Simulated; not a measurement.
# P + HI (PHI) (quartet): an exchange reaction of three atoms

How does the energy of P + HI (the system P + HI), spin multiplicity 4 change over two coordinates at once? A grid of runs gives the map.

The runs use an electronic-structure code; UKS CAM-B3LYP-D4/def2-SVPD.

### Step 1. The part P (quartet) alone, at the geometry typed

File input.yaml:

```yaml
crystal:
  periodic: [false, false, false]
  atoms:
    - { symbol: P, position_ang: [0.0, 0.0, 0.0] }
magnetization:
  spin_polarized: true
  initial_magnetization: 3
basis:
  gaussian: { orbitals: def2-SVPD }
hamiltonian:
  xc: { name: CAM-B3LYP }
```

Run with:

```bash
$ dft run input.yaml --threads 1 --pin off --max-ram 2560MiB --backend cpu --events-out ev --progress --plain --runs-dir out
```

Log:

```text
Warning: RAYON_NUM_THREADS=1 ignored (pool sized by the plan → 1); use --threads N
Engine: dft, x86_64-unknown-linux-gnu
Functional definition: CAM-B3LYP
  parameter alpha = 0.19
  parameter beta = 0.46
  parameter omega = 0.33/bohr
  parameter ac = 0.81
  exchange = (1 - alpha - beta)*b88_x + beta*b88_x_sr(omega) + alpha*exact_x + beta*exact_x_lr(omega)
  correlation = (1 - ac)*vwn5_c + ac*lyp_c
132 factors; integrals over basis functions are off by at most 6.1e-5 eV
61 factors; integrals over basis functions are off by at most 7.4e-5 eV
mean field evaluation 1: about -9283.3280 eV, gradient 1.6e0 eV
mean field evaluation 2: about -9283.3456 eV, gradient 3.9e-1 eV
mean field evaluation 4: about -9283.3475 eV, gradient 6.8e-2 eV
mean field evaluation 8: about -9283.3476 eV, gradient 4.9e-5 eV
mean field -9283.34757450 eV, -341.1567308840 hartree, gradient 5.0e-5 eV, S^2 3.750380; 0 other end points of the search recorded, 0 dependent functions left out
reference -9283.34764745 eV, -341.1567335649 hartree; 9, 6 occupied and 15, 18 virtual orbitals, 132 factors
Total energy: -9283.34764745 eV, -341.1567335649 hartree
```

It took 0.9 s on 1 thread of Intel Xeon at 2.70GHz, shared host; peak memory 0.08 GiB.

### Step 2. Reference run: HI, relaxed

File input.yaml:

```yaml
crystal:
  periodic: [false, false, false]
  atoms:
    - { symbol: H, position_ang: [0.0, 0.0, 0.0] }
    - { symbol: I, position_ang: [1.7, 0.0, 0.0] }
basis:
  gaussian: { orbitals: def2-SVPD }
hamiltonian:
  xc: { name: CAM-B3LYP }
  dispersion: d4
output:
  forces: true
relax:
  f_tol: 0.003
  max_steps: 120
```

Run with:

```bash
$ dft run input.yaml --threads 1 --pin off --max-ram 2560MiB --backend cpu --events-out ev --progress --plain --runs-dir out
```

Log, shortened:

```text
Warning: RAYON_NUM_THREADS=1 ignored (pool sized by the plan → 1); use --threads N
[...]
Functional definition: CAM-B3LYP
[...]
584 factors; integrals over basis functions are off by at most 4.1e-4 eV
179 factors; integrals over basis functions are off by at most 4.9e-6 eV
[...]
mean field -8117.09321926 eV, -298.2976738444 hartree, gradient 5.6e-5 eV, S^2 0.000000; 0 other end points of the search recorded, 0 dependent functions left out
[...]
reference -8117.09331874 eV, -298.2976775002 hartree; 13, 13 occupied and 30, 30 virtual orbitals, 584 factors
relax step   1: F+E_penalty+E_count = -8117.10040020 eV  Δ(F+E_penalty+E_count) = +0.000e0 eV  max|allowed force component| = 1.418e0 eV/Å  Δτ_max = 0.0000 Å  (22 SCF iters, accepted)
[...]
relax step   5: F+E_penalty+E_count = -8117.16392582 eV  Δ(F+E_penalty+E_count) = +3.853e-6 eV  max|allowed force component| = 1.386e-2 eV/Å  Δτ_max = 0.0005 Å  (17 SCF iters, rejected (line search))
[...]
relax step   6: F+E_penalty+E_count = -8117.16393054 eV  Δ(F+E_penalty+E_count) = -8.714e-7 eV  max|allowed force component| = 4.204e-6 eV/Å  Δτ_max = 0.0001 Å  (17 SCF iters, accepted)
584 factors; integrals over basis functions are off by at most 4.7e-4 eV
179 factors; integrals over basis functions are off by at most 4.8e-6 eV
mean field -8117.15676444 eV, -298.3000090866 hartree, gradient 8.4e-6 eV, S^2 0.000000; 1 other end points of the search recorded, 0 dependent functions left out
[...]
reference -8117.15686361 eV, -298.3000127312 hartree; 13, 13 occupied and 30, 30 virtual orbitals, 584 factors
Total energy: -8117.16402972 eV, -298.3002760808 hartree
Atom 0 at     0.042085     0.000000     0.000000 Å, force    -0.000004     0.000000     0.000000 eV/Å
Atom 1 at     1.657915    -0.000000    -0.000000 Å, force     0.000004    -0.000000    -0.000000 eV/Å
Dipole moment:    -0.099221     0.000000    -0.000000 e Å
```

It took 15 s on 1 thread of Intel Xeon at 2.70GHz, shared host; peak memory 0.11 GiB.

Step by step:

```tsv
step	energy from step 1 (eV)	largest force component (eV/Å)
1	0.0000	1.4180
2	-0.0121	1.6001
3	-0.0631	0.1393
4	-0.0635	0.0059
5	-0.0635	0.0139
6	-0.0635	0.0000
```

The bond:

```tsv
bond	before (Å)	after (Å)	change (Å)
H1–I2	1.700	1.616	-0.084
```

### Step 3. Setting up the map

The axes are (1) distance P1–H2: 11 values from 1.104 to 3.504 Å; (2) distance H2–I3: 11 values from 1.360 to 3.760 Å.

Nothing else is relaxed (the angle P1–H2–I3 is fixed at 160 degrees). Energies count from P far from the relaxed HI (each part in its own basis). Points are written as (first, second).

Below, 3 of the grid's runs; all are launched alike.

### Step 4. The run at (2.614 Å, 1.656 Å)

File input.yaml:

```yaml
crystal:
  periodic: [false, false, false]
  atoms:
    - { symbol: P, position_ang: [-2.614, 0.0, 0.0] }
    - { symbol: H, position_ang: [0.0, 0.0, 0.0] }
    - { symbol: I, position_ang: [1.556131, 0.566385, 0.0] }
magnetization:
  spin_polarized: true
  initial_magnetization: 3
basis:
  gaussian: { orbitals: def2-SVPD }
hamiltonian:
  xc: { name: CAM-B3LYP }
  dispersion: d4
output:
  forces: true
```

Run with:

```bash
$ dft run input.yaml --threads 1 --pin off --max-ram 2560MiB --backend cpu --events-out ev --progress --plain --runs-dir out
```

Log, shortened:

```text
Warning: RAYON_NUM_THREADS=1 ignored (pool sized by the plan → 1); use --threads N
[...]
Functional definition: CAM-B3LYP
[...]
736 factors; integrals over basis functions are off by at most 5.6e-4 eV
258 factors; integrals over basis functions are off by at most 3.6e-5 eV
[...]
mean field -17400.54710975 eV, -639.4583117690 hartree, gradient 4.9e-5 eV, S^2 3.750885; 0 other end points of the search recorded, 0 dependent functions left out
[...]
reference -17400.54722979 eV, -639.4583161803 hartree; 22, 19 occupied and 45, 48 virtual orbitals, 736 factors
Total energy: -17400.58955964 eV, -639.4598717735 hartree
Atom 0 at    -2.614000     0.000000     0.000000 Å, force     0.005392    -0.011244    -0.000000 eV/Å
Atom 1 at     0.000000     0.000000     0.000000 Å, force     0.521199     0.221792    -0.000000 eV/Å
Atom 2 at     1.556131     0.566385     0.000000 Å, force    -0.526591    -0.210548     0.000000 eV/Å
Dipole moment:    -0.202800    -0.035509     0.000000 e Å
```

It took 4 s on 1 thread of Intel Xeon at 2.70GHz, shared host; peak memory 0.19 GiB.

That is −8 kJ/mol from the zero.

### Step 5. The run at (1.400 Å, 1.480 Å)

File input.yaml:

```yaml
crystal:
  periodic: [false, false, false]
  atoms:
    - { symbol: P, position_ang: [-1.4, 0.0, 0.0] }
    - { symbol: H, position_ang: [0.0, 0.0, 0.0] }
    - { symbol: I, position_ang: [1.390745, 0.50619, 0.0] }
magnetization:
  spin_polarized: true
  initial_magnetization: 3
basis:
  gaussian: { orbitals: def2-SVPD }
hamiltonian:
  xc: { name: CAM-B3LYP }
  dispersion: d4
output:
  forces: true
```

Run with:

```bash
$ dft run input.yaml --threads 1 --pin off --max-ram 2560MiB --backend cpu --events-out ev --progress --plain --runs-dir out
```

Log, shortened:

```text
Warning: RAYON_NUM_THREADS=1 ignored (pool sized by the plan → 1); use --threads N
[...]
Functional definition: CAM-B3LYP
[...]
736 factors; integrals over basis functions are off by at most 1.0e-3 eV
254 factors; integrals over basis functions are off by at most 3.9e-5 eV
[...]
mean field -17398.60620361 eV, -639.3869847839 hartree, gradient 4.1e-5 eV, S^2 3.756404; 0 other end points of the search recorded, 0 dependent functions left out
[...]
reference -17398.60630823 eV, -639.3869886285 hartree; 22, 19 occupied and 45, 48 virtual orbitals, 736 factors
Total energy: -17398.66412116 eV, -639.3891132146 hartree
Atom 0 at    -1.400000     0.000000     0.000000 Å, force    -5.646576    -0.426332    -0.000000 eV/Å
Atom 1 at     0.000000     0.000000     0.000000 Å, force    -2.818392    -2.225499     0.000000 eV/Å
Atom 2 at     1.390745     0.506190     0.000000 Å, force     8.464968     2.651832    -0.000000 eV/Å
Dipole moment:    -0.125103    -0.030837    -0.000000 e Å
```

Run time: 4 s. Hardware: 1 thread of Intel Xeon at 2.70GHz, shared host; peak memory 0.19 GiB.

On the map this point reads 178 kJ/mol.

### Step 6. The run at (2.339 Å, 2.595 Å)

File input.yaml:

```yaml
crystal:
  periodic: [false, false, false]
  atoms:
    - { symbol: P, position_ang: [-2.339, 0.0, 0.0] }
    - { symbol: H, position_ang: [0.0, 0.0, 0.0] }
    - { symbol: I, position_ang: [2.438502, 0.887542, 0.0] }
magnetization:
  spin_polarized: true
  initial_magnetization: 3
basis:
  gaussian: { orbitals: def2-SVPD }
hamiltonian:
  xc: { name: CAM-B3LYP }
  dispersion: d4
output:
  forces: true
```

Run with:

```bash
$ dft run input.yaml --threads 1 --pin off --max-ram 2560MiB --backend cpu --events-out ev --progress --plain --runs-dir out
```

Log, shortened:

```text
Warning: RAYON_NUM_THREADS=1 ignored (pool sized by the plan → 1); use --threads N
[...]
Functional definition: CAM-B3LYP
[...]
736 factors; integrals over basis functions are off by at most 4.0e-4 eV
259 factors; integrals over basis functions are off by at most 4.3e-5 eV
[...]
mean field -17398.55762813 eV, -639.3851996678 hartree, gradient 1.6e-5 eV, S^2 3.998493; 4 other end points of the search recorded, 0 dependent functions left out
[...]
reference -17398.55775207 eV, -639.3852042225 hartree; 22, 19 occupied and 45, 48 virtual orbitals, 736 factors
Total energy: -17398.59251773 eV, -639.3864818371 hartree
Atom 0 at    -2.339000     0.000000     0.000000 Å, force     1.550768    -0.000110     0.000000 eV/Å
Atom 1 at     0.000000     0.000000     0.000000 Å, force    -0.360098     0.433586    -0.000000 eV/Å
Atom 2 at     2.438502     0.887542     0.000000 Å, force    -1.190669    -0.433476    -0.000000 eV/Å
Dipole moment:    -0.475149    -0.071972    -0.000000 e Å
```

Run time: 8.4 s. Hardware: 1 thread of Intel Xeon at 2.70GHz, shared host; peak memory 0.19 GiB.

Energy on the map's scale: 185 kJ/mol.

### Step 7. The map

102 points were computed, and 19 have no value (skipped by design, atoms too close, or no result). Energies in kJ/mol, from P far from the relaxed HI (each part in its own basis):

| distance H2–I3 (Å) ↓, distance P1–H2 (Å) → | 1.104 | 1.224 | 1.400 | 1.606 | 1.833 | 2.079 | 2.339 | 2.614 | 2.900 | 3.197 | 3.504 |
| --- | --- | --- | --- | --- | --- | --- | --- | --- | --- | --- | --- |
| 3.760 | 192 | 64 | 4 | 26 | 91 | 171 | 236 | 275 | 296 | 306 | 312 |
| 3.453 | 191 | – | 3 | 24 | 89 | – | 232 | 270 | 291 | – | 308 |
| 3.156 | 191 | 62 | 1 | 22 | 86 | 163 | 224 | 262 | 282 | 293 | 299 |
| 2.870 | 190 | – | 0 | – | 80 | – | 210 | – | 266 | – | 282 |
| 2.595 | 192 | 62 | −2 | 14 | 70 | 135 | 185 | 216 | 234 | 244 | 250 |
| 2.335 | 199 | – | −2 | – | 54 | 105 | 143 | – | 180 | – | 192 |
| 2.089 | 218 | 80 | 2 | −1 | 30 | 62 | 84 | 96 | 103 | 108 | 110 |
| 1.862 | 261 | – | 22 | −1 | 6 | – | 24 | – | 32 | – | 37 |
| 1.656 | 349 | 187 | 74 | 24 | 5 | −3 | −7 | −8 | −7 | −5 | −4 |
| 1.480 | 499 | 319 | 178 | – | 57 | – | 21 | 16 | 15 | – | 17 |
| 1.360 | 674 | 477 | 313 | 210 | 150 | 116 | 99 | 91 | 89 | 90 | 91 |

The largest force on an atom (eV/Å) at each point:

```tsv
distance H2–I3 (Å) ↓, distance P1–H2 (Å) →	1.104	1.224	1.400	1.606	1.833	2.079	2.339	2.614	2.900	3.197	3.504
3.760	15.6	7.2	0.7	2.4	3.4	3.2	2.0	1.0	0.5	0.3	0.1
3.453	15.6	–	0.8	2.3	3.3	–	2.0	1.0	0.5	–	0.2
3.156	15.7	7.3	0.8	2.3	3.3	3.0	1.9	1.0	0.5	0.4	0.4
2.870	15.7	–	0.9	–	3.1	–	1.8	–	0.8	–	0.8
2.595	15.8	7.4	1.0	2.0	2.9	2.5	1.6	1.5	1.6	1.6	1.7
2.335	16.0	–	1.3	–	2.4	1.9	2.1	–	2.8	–	3.0
2.089	16.5	8.2	1.8	1.0	1.5	2.1	2.8	3.2	3.4	3.5	3.6
1.862	17.3	–	2.8	0.4	0.8	–	2.4	–	2.8	–	2.9
1.656	18.5	10.2	4.1	2.5	1.1	0.2	0.4	0.6	0.7	0.7	0.8
1.480	20.0	11.8	8.9	–	5.5	–	4.1	3.9	3.8	–	3.8
1.360	21.5	17.1	14.8	12.7	11.2	10.3	9.8	9.6	9.5	9.5	9.5
```

### Step 8. Results

| quantity | value |
| --- | --- |
| lowest point | (2.614 Å, 1.656 Å), −8 kJ/mol |
| highest computed point (blank points may lie higher) | (1.104 Å, 1.360 Å), 681 kJ/mol above the lowest |
| largest force on an atom (eV/Å) | 0.1 at (3.504 Å, 3.760 Å) to 21.5 at (1.104 Å, 1.360 Å); 0.6 at the lowest point |
| time for the whole task | 23 min on 1 thread, shared host |

The lowest computed point is at (2.614 Å, 1.656 Å), −8 kJ/mol from P far from the relaxed HI (each part in its own basis). The highest computed point, (1.104 Å, 1.360 Å), lies 681 kJ/mol above the lowest.
